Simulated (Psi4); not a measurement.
# GaHCl2O (SMILES [OH][Ga]([Cl])[Cl]): BLYP/def2-SVP

What is the energy change on altering one bond length of GaHCl2O at BLYP/def2-SVP? 

The calculation is run with Psi4 1.11.

18 further runs of the same task are left out: 16 that didn't finish, 2 set aside as unsound or not needed.

## 1. Starting point

The species is GaHCl2O (5 atoms), meant as a singlet with charge 0. As SMILES, `[OH][Ga]([Cl])[Cl]`. The coordinates come from a PBE0-D4/def2-TZVP relaxation.

Bond lengths: O1–Ga2 1.765 Å, Ga2–Cl3 2.109 Å, Ga2–Cl4 2.123 Å, O1–H5 0.961 Å. Angles: O1–Ga2–Cl3 118.8°, O1–Ga2–Cl4 120.6°, Cl3–Ga2–Cl4 120.6°, Ga2–O1–H5 112.9°.

## 2. Energy and forces at BLYP/def2-SVP

The input, cl2gaho.py:

```python
import psi4

psi4.set_memory('2200 MB')
psi4.set_num_threads(1)
psi4.set_output_file('psi4.out', False)

mol = psi4.geometry("""
0 1
O      0.254500     1.354600     0.245900
Ga     0.118500    -0.394500     0.056800
Cl     1.500000    -1.634900     1.057700
Cl    -1.407900    -1.236300    -1.155800
H     -0.415200     1.837400    -0.246000
symmetry c1
no_reorient
no_com
""")

psi4.set_options({
    'reference': 'rks',
    'puream': True,
    'e_convergence': 1e-09,
    'd_convergence': 1e-08,
    'scf_type': 'pk',
    'dft_radial_points': 99,
    'dft_spherical_points': 590,
})

E = psi4.gradient("blyp/def2-SVP")
print('gradient / Eh bohr^-1')
print(E.np.round(6))
```

Command:

```sh
$ python cl2gaho.py
```

psi4.out:

```text
[...]
  Running in c1 symmetry.
[...]
  Nuclear repulsion =  438.684256215280755
[...]
  Multiplicity = 1
[...]
  Nalpha       = 37
  Nbeta        = 37
[...]
    Number of basis functions: 87
[...]
   @RKS iter   1: -2918.50975015794211   -1.00054e+00   3.13321e-02 DIIS/ADIIS
[...]
   @RKS iter  15: -2920.66680565725255   -4.09273e-12   3.44145e-09 DIIS
[...]
    Orbital Energies [Eh]
    ---------------------
    Doubly Occupied:
       1A   -371.070522     2A   -100.706303     3A   -100.706171
       4A    -45.385939     5A    -40.254044     6A    -40.250677
       7A    -40.249480     8A    -18.799329     9A     -9.172939
      10A     -9.172924    11A     -7.009399    12A     -7.009195
      13A     -7.002572    14A     -7.002499    15A     -7.001779
      16A     -7.001546    17A     -5.312600    18A     -3.649032
      19A     -3.642879    20A     -3.639746    21A     -0.900391
      22A     -0.798390    23A     -0.795262    24A     -0.783641
      25A     -0.781268    26A     -0.771246    27A     -0.728796
      28A     -0.716837    29A     -0.460669    30A     -0.391739
      31A     -0.340317    32A     -0.307962    33A     -0.306455
      34A     -0.281036    35A     -0.280305    36A     -0.274328
[...]
  @RKS Final Energy: -2920.66680565725255
   => Energetics <=
    Nuclear Repulsion Energy =            438.6842562152807545
    One-Electron Energy =               -4932.7230566104080935
    Two-Electron Energy =                1714.0040639335788910
    DFT Exchange-Correlation Energy =    -140.6320691957038775
    Empirical Dispersion Energy =           0.0000000000000000
    VV10 Nonlocal Energy =                  0.0000000000000000
    Total Energy =                      -2920.6668056572525529
[...]
 Multipole Moments:
 ------------------------------------------------------------------------------------
     Multipole            Electronic (a.u.)      Nuclear  (a.u.)        Total (a.u.)
 ------------------------------------------------------------------------------------
 L = 1.  Multiply by 2.5417464519 to convert [e a0] to [Debye]
 Dipole X            :        -13.3197862           12.9635212           -0.3562650
 Dipole Y            :         91.8027251          -91.3979269            0.4047982
 Dipole Z            :         -3.6832370            3.4285301           -0.2547069
 Magnitude           :                                                    0.5963740
[...]
  -Total Gradient:
     Atom            X                  Y                   Z
    ------   -----------------  -----------------  -----------------
       1       -0.013082039537    -0.007236886239    -0.010401381198
       2        0.001126144877     0.001106906116     0.000915393980
       3       -0.010228977284     0.008352668203    -0.007452038176
       4        0.010918942006     0.006041543069     0.008678321271
       5        0.011264807488    -0.008277547026     0.008258194348
[...]
```

On the terminal:

```text
gradient / Eh bohr^-1
[[-0.013082 -0.007237 -0.010401]
 [ 0.001126  0.001107  0.000915]
 [-0.010229  0.008353 -0.007452]
 [ 0.010919  0.006042  0.008678]
 [ 0.011265 -0.008278  0.008258]]
```

It took 13 s on 1 thread of Intel Xeon Platinum 8488C (Sapphire Rapids), shared host; peak memory 0.81 GiB.

## 3. The distorted shape: the energy at BLYP/def2-SVP

The input, input.json:

```json
{
 "schema_name": "qcschema_input",
 "schema_version": 1,
 "molecule": {
  "schema_name": "qcschema_molecule",
  "schema_version": 2,
  "symbols": ["O", "Ga", "Cl", "Cl", "H"],
  "geometry": [1.11367041, 2.10367147, 0.92943345, 0.85666765, -1.2016485, 0.57208624, 3.4673243, -3.54566478, 2.46351312, -2.0278103, -2.79241995, -1.71939566, -0.78461429, 3.47218278, -0.46487263],
  "molecular_charge": 0,
  "molecular_multiplicity": 1,
  "fix_symmetry": "c1"
 },
 "driver": "energy",
 "model": {
  "method": "blyp",
  "basis": "def2-SVP"
 },
 "keywords": {
  "reference": "rks",
  "puream": true,
  "e_convergence": 1e-09,
  "d_convergence": 1e-08,
  "scf_type": "pk",
  "dft_radial_points": 99,
  "dft_spherical_points": 590,
  "scf_properties": ["QUADRUPOLE", "MULLIKEN_CHARGES", "DIPOLE"]
 }
}
```

Command:

```sh
$ psi4 --qcschema input.json -n 1 --memory 2200MB
```

stdout, cut to the lines that bear on the results:

```text
[...]
  Running in c1 symmetry.
[...]
  Nuclear repulsion =  435.981341071432780
[...]
  Multiplicity = 1
[...]
  Nalpha       = 37
  Nbeta        = 37
[...]
    Number of basis functions: 87
[...]
   @RKS iter   1: -2918.38949066984469   -1.04863e+00   3.13529e-02 DIIS/ADIIS
[...]
   @RKS iter  15: -2920.59199948834976   -1.81899e-11   6.58404e-09 DIIS
[...]
  @RKS Final Energy: -2920.59199948834976
   => Energetics <=
    Nuclear Repulsion Energy =            435.9813410714327802
    One-Electron Energy =               -4927.6388599969759525
    Two-Electron Energy =                1711.5567505493959288
    DFT Exchange-Correlation Energy =    -140.4912311122020867
    Empirical Dispersion Energy =           0.0000000000000000
    VV10 Nonlocal Energy =                  0.0000000000000000
    Total Energy =                      -2920.5919994883497566
[...]
 Multipole Moments:
 ------------------------------------------------------------------------------------
     Multipole            Electronic (a.u.)      Nuclear  (a.u.)        Total (a.u.)
 ------------------------------------------------------------------------------------
 L = 1.  Multiply by 2.5417464519 to convert [e a0] to [Debye]
 Dipole X            :          0.4554381           -0.8605454           -0.4051072
 Dipole Y            :         -1.7275586            2.2140756            0.4865170
 Dipole Z            :          0.2664705           -0.5548603           -0.2883898
 Magnitude           :                                                    0.6956862
 L = 2.  Multiply by 1.3450342976 to convert [e a0^2] to [Debye ang]
 Quadrupole XX       :       -295.0714919          260.2968513          -34.7746406
 Quadrupole XY       :         26.0740360          -28.9758304           -2.9017945
[...]
  Mulliken Charges: (a.u.)
   Center  Symbol    Alpha    Beta     Spin     Total
       1     O     4.20579  4.20579  0.00000 -0.41158
       2    GA    15.25164 15.25164  0.00000  0.49672
       3    CL     8.57686  8.57686  0.00000 -0.15372
       4    CL     8.59091  8.59091  0.00000 -0.18182
       5     H     0.37480  0.37480  0.00000  0.25040
   Total alpha = 37.00000, Total beta = 37.00000, Total charge =  0.00000
[...]
```

The result, in JSON:

```text
{
 "driver": "energy",
 "model": {
  "method": "blyp",
  "basis": "def2-SVP"
 },
 "success": true,
 "return_result": -2920.5919994883498,
 "properties": {
  "calcinfo_nbasis": 87,
  "calcinfo_nmo": 87,
  "calcinfo_nalpha": 37,
  "calcinfo_nbeta": 37,
  "calcinfo_natom": 5,
  "nuclear_repulsion_energy": 435.9813410714328,
  "return_energy": -2920.5919994883498,
  "scf_one_electron_energy": -4927.638859996976,
  "scf_two_electron_energy": 1711.556750549396,
  "scf_xc_energy": -140.4912311122021,
  "scf_dipole_moment": [-0.4051072274737106, 0.4865169849584561, -0.2883897926216577],
  "scf_total_energy": -2920.5919994883498,
  "scf_iterations": 15
 }
}
```

Run time: 9 s. Hardware: 1 thread of Intel Xeon Platinum 8488C (Sapphire Rapids), shared host; peak memory 0.81 GiB.

## 4. Outcome

Level: BLYP/def2-SVP.

| quantity | value |
| --- | --- |
| first shape: total energy | -2920.66681 Eh |
| first shape: dipole moment | 1.52 D |
| first shape: HOMO energy | -7.42 eV |
| first shape: LUMO energy | -2.19 eV |
| first shape: HOMO–LUMO gap | 5.22 eV |
| first shape: largest force on an atom | 0.937 eV/Å |
| distorted shape: total energy | -2920.59200 Eh |
| distorted shape: dipole moment | 1.77 D |
| distorted shape: HOMO energy | -7.19 eV |
| distorted shape: LUMO energy | -3.44 eV |
| distorted shape: HOMO–LUMO gap | 3.75 eV |
| energy change with the O1–H5 bond stretched from 0.961 to 1.442 Å | 2.036 eV |

**Reading.** With the O1–H5 bond stretched from 0.961 to 1.442 Å the energy rises by 2.04 eV (196 kJ/mol). The first shape isn't relaxed at this level, so the change isn't measured from a minimum. The largest force (first shape) is 0.94 eV/Å: the shape isn't a stationary point for this species at this level.
